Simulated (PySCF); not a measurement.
# doublet GaF+: levels of theory compared

Aim: a comparison of 6 runs (UHF/3-21G, UB3LYP/6-31G*, U-wB97M-V/def2-TZVPPD, U-wB97X/def2-TZVPPD, UB2PLYP/def2-TZVPPD, UCAM-B3LYP/def2-TZVPPD) of doublet GaF+. The job is set up through a Python script.

The results are computed with PySCF 2.14.0.

5 further runs of the same task are left out: 5 set aside as unsound or not needed.

### 1 The structure to begin with

GaF+ has 2 atoms, charge +1, and is taken as a doublet. As SMILES of the parent species, `[F][Ga]`. Geometry: relaxed at PBE0-D4/def2-TZVP. That shape belongs to the parent species and isn't relaxed for this state.

Bond lengths: F1–Ga2 1.787 Å.

### 2 A single-point energy at UHF/3-21G (run 1)

input.py reads:

```python
from pyscf import gto, scf

system = gto.Mole()
system.atom = [
    ('F', (0.000000, -0.000000, 0.006300)),
    ('Ga', (-0.000000, 0.000000, 1.792850)),
]
system.charge = 1
system.verbose = 4
system.spin = 1
system.basis = '3-21g'
system.max_memory = 1860
system.build()

hf = scf.UHF(system)
hf.conv_tol = 1e-10
hf.kernel()
if not hf.converged:
    hf = hf.newton().run(hf.mo_coeff, hf.mo_occ)

etot = hf.e_tot
print(f'total energy: {etot:.8f} hartree')
```

Command:

```
$ OMP_NUM_THREADS=1 python input.py
```

What it wrote:

```text
PySCF version 2.14.0

[INPUT] num. atoms = 2
[INPUT] num. electrons = 39
[INPUT] charge = 1
[INPUT] spin (= nelec alpha-beta = 2S) = 1
[INPUT] symmetry False subgroup None
[INPUT] Mole.unit = angstrom
[INPUT] Symbol           X                Y                Z      unit          X                Y                Z       unit  Magmom
[INPUT]  1 F      0.000000000000   0.000000000000   0.006300000000 AA    0.000000000000   0.000000000000   0.011905274585 Bohr   0.0
[INPUT]  2 Ga     0.000000000000   0.000000000000   1.792850000000 AA    0.000000000000   0.000000000000   3.387995482426 Bohr   0.0

nuclear repulsion = 82.6399719272789
number of shells = 15
number of NR pGTOs = 69
number of NR cGTOs = 31
basis = 3-21g
ecp = {}

[... 65 lines left out ...]
converged SCF energy = -2012.46570384752  <S^2> = 0.76801319  2S+1 = 2.0179328
total energy: -2012.46570385 hartree
```

Run time: 0.69 s. Hardware: 1 thread of Arm Neoverse V1, shared host; peak memory 0.1 GiB.

### 3 The energy at UB3LYP/6-31G(d) (spherical functions) (run 2)

input.py reads:

```python
from pyscf import gto, dft

mol = gto.Mole()
mol.atom = 'F 0.000000 -0.000000 0.006300; Ga -0.000000 0.000000 1.792850'
mol.max_memory = 1860
mol.basis = '6-31g*'
mol.charge = 1
mol.spin = 1
mol.verbose = 4
mol.build()

myscf = dft.UKS(mol, xc='b3lyp')
myscf.conv_tol = 1e-10
myscf.grids.level = 5
myscf.kernel()
if not myscf.converged:
    myscf = myscf.newton().run(myscf.mo_coeff, myscf.mo_occ)

etot = myscf.e_tot
print('E = %.10f Eh' % etot)
```

Command:

```
$ OMP_NUM_THREADS=1 python input.py
```

What it wrote:

```text
PySCF version 2.14.0

[INPUT] num. atoms = 2
[INPUT] num. electrons = 39
[INPUT] charge = 1
[INPUT] spin (= nelec alpha-beta = 2S) = 1
[INPUT] symmetry False subgroup None
[INPUT] Mole.unit = angstrom
[INPUT] Symbol           X                Y                Z      unit          X                Y                Z       unit  Magmom
[INPUT]  1 F      0.000000000000   0.000000000000   0.006300000000 AA    0.000000000000   0.000000000000   0.011905274585 Bohr   0.0
[INPUT]  2 Ga     0.000000000000   0.000000000000   1.792850000000 AA    0.000000000000   0.000000000000   3.387995482426 Bohr   0.0

nuclear repulsion = 82.6399719272789
number of shells = 18
number of NR pGTOs = 122
number of NR cGTOs = 46
basis = 6-31g*
ecp = {}

[... 34 lines left out ...]
WARN: HOMO -0.284239974604858 >= LUMO -0.284239974604867
[... 4 lines left out ...]
WARN: beta  nocc = 19  HOMO -0.446791162265499 >= LUMO -0.446791162265494
[... 1 line left out ...]
WARN: HOMO -0.446791162265499 >= LUMO -0.446791162265494
[... 42 lines left out ...]
converged SCF energy = -2024.13195818162  <S^2> = 0.75485146  2S+1 = 2.0048456
E = -2024.1319581816 Eh
```

Run time: 6.3 s. Hardware: 1 thread of Arm Neoverse V1, shared host; peak memory 0.26 GiB.

Run 3 isn't shown in full; the table further down has it.

### 4 The energy at U-wB97X/def2-TZVPPD (run 4)

calc.py reads:

```python
from pyscf import gto, dft

mol = gto.M(
    atom='''
F        0.000000       0.000000       0.006300
Ga       0.000000       0.000000       1.792850
''',
    max_memory=1860,
    basis='def2-tzvppd',
    verbose=4,
    spin=1,
    charge=1,
)

mf = dft.UKS(mol)
mf.xc = 'wb97x'
mf.grids.level = 5
mf.conv_tol = 1e-10
mf.kernel()
if not mf.converged:
    mf = mf.newton().run(mf.mo_coeff, mf.mo_occ)

energy = mf.e_tot
print('E = %.10f Eh' % energy)
```

Command:

```
$ OMP_NUM_THREADS=1 python calc.py
```

What it wrote:

```text
PySCF version 2.14.0

[INPUT] num. atoms = 2
[INPUT] num. electrons = 39
[INPUT] charge = 1
[INPUT] spin (= nelec alpha-beta = 2S) = 1
[INPUT] symmetry False subgroup None
[INPUT] Mole.unit = angstrom
[INPUT] Symbol           X                Y                Z      unit          X                Y                Z       unit  Magmom
[INPUT]  1 F      0.000000000000   0.000000000000   0.006300000000 AA    0.000000000000   0.000000000000   0.011905274585 Bohr   0.0
[INPUT]  2 Ga     0.000000000000   0.000000000000   1.792850000000 AA    0.000000000000   0.000000000000   3.387995482426 Bohr   0.0

nuclear repulsion = 82.6399719272789
number of shells = 32
number of NR pGTOs = 161
number of NR cGTOs = 94
basis = def2-tzvppd
ecp = {}

[... 33 lines left out ...]
WARN: HOMO -0.328211748544597 >= LUMO -0.328211748544604
[... 54 lines left out ...]
converged SCF energy = -2024.42793099529  <S^2> = 0.7563985  2S+1 = 2.0063883
E = -2024.4279309953 Eh
```

It took 26 s on 1 thread of Arm Neoverse V1, shared host; peak memory 0.45 GiB.

Run 5 isn't shown in full; the table further down has it.

### 5 A single-point energy at UCAM-B3LYP/def2-TZVPPD (run 6)

job.py reads:

```python
from pyscf import gto, dft

mol = gto.M(
    atom=[
    ('F', (0.000000, -0.000000, 0.006300)),
    ('Ga', (-0.000000, 0.000000, 1.792850)),
],
    charge=1,
    basis='def2-tzvppd',
    verbose=3,
    spin=1,
    max_memory=1860,
)

mf = dft.UKS(mol)
mf.xc = 'cam-b3lyp'
mf.conv_tol = 1e-10
mf.grids.level = 5
mf.kernel()
if not mf.converged:
    mf = mf.newton().run(mf.mo_coeff, mf.mo_occ)

etot = mf.e_tot
print('E = %.10f Eh' % etot)
```

Command:

```
$ OMP_NUM_THREADS=1 python job.py
```

What it wrote:

```text
WARN: HOMO -0.309647089275359 >= LUMO -0.309647089275366

converged SCF energy = -2024.50661313991  <S^2> = 0.7560442  2S+1 = 2.0060351
E = -2024.5066131399 Eh
```

Run time: 25 s. Hardware: 1 thread of Arm Neoverse V1, shared host; peak memory 0.45 GiB.

### 6 All runs side by side

```tsv
run	level	integration grid	nlc grid	energy (Eh)	HOMO energy (eV)	LUMO energy (eV)	⟨S²⟩	wall time
1	UHF/3-21G	–	–	-2012.465704	-18.95	-8.38	0.768	0.69 s
2	UB3LYP/6-31G* (spherical functions)	5	–	-2024.131958	-16.60	-13.66	0.755	6.3 s
3	U-wB97M-V/def2-TZVPPD	5	1	-2024.288254	-18.97	-11.25	0.756	62 s
4	U-wB97X/def2-TZVPPD	5	–	-2024.427931	-18.92	-11.31	0.756	26 s
5	UB2PLYP/def2-TZVPPD	5	–	-2024.002897	-17.84	-11.70	0.760	17 s
6	UCAM-B3LYP/def2-TZVPPD	5	–	-2024.506613	-18.17	-12.23	0.756	25 s
```

### 7 Summary of results

| quantity | value |
| --- | --- |
| run 6: total energy | -2024.50661 Eh |
| run 6: HOMO energy (highest over α and β) | -18.17 eV |
| run 6: LUMO energy (lowest over α and β) | -12.23 eV |
| run 6: ⟨S²⟩ | 0.756 |

What this shows: Totals of different functionals can't be ranked against each other. All runs together took 2.3 min, the longest 62 s.
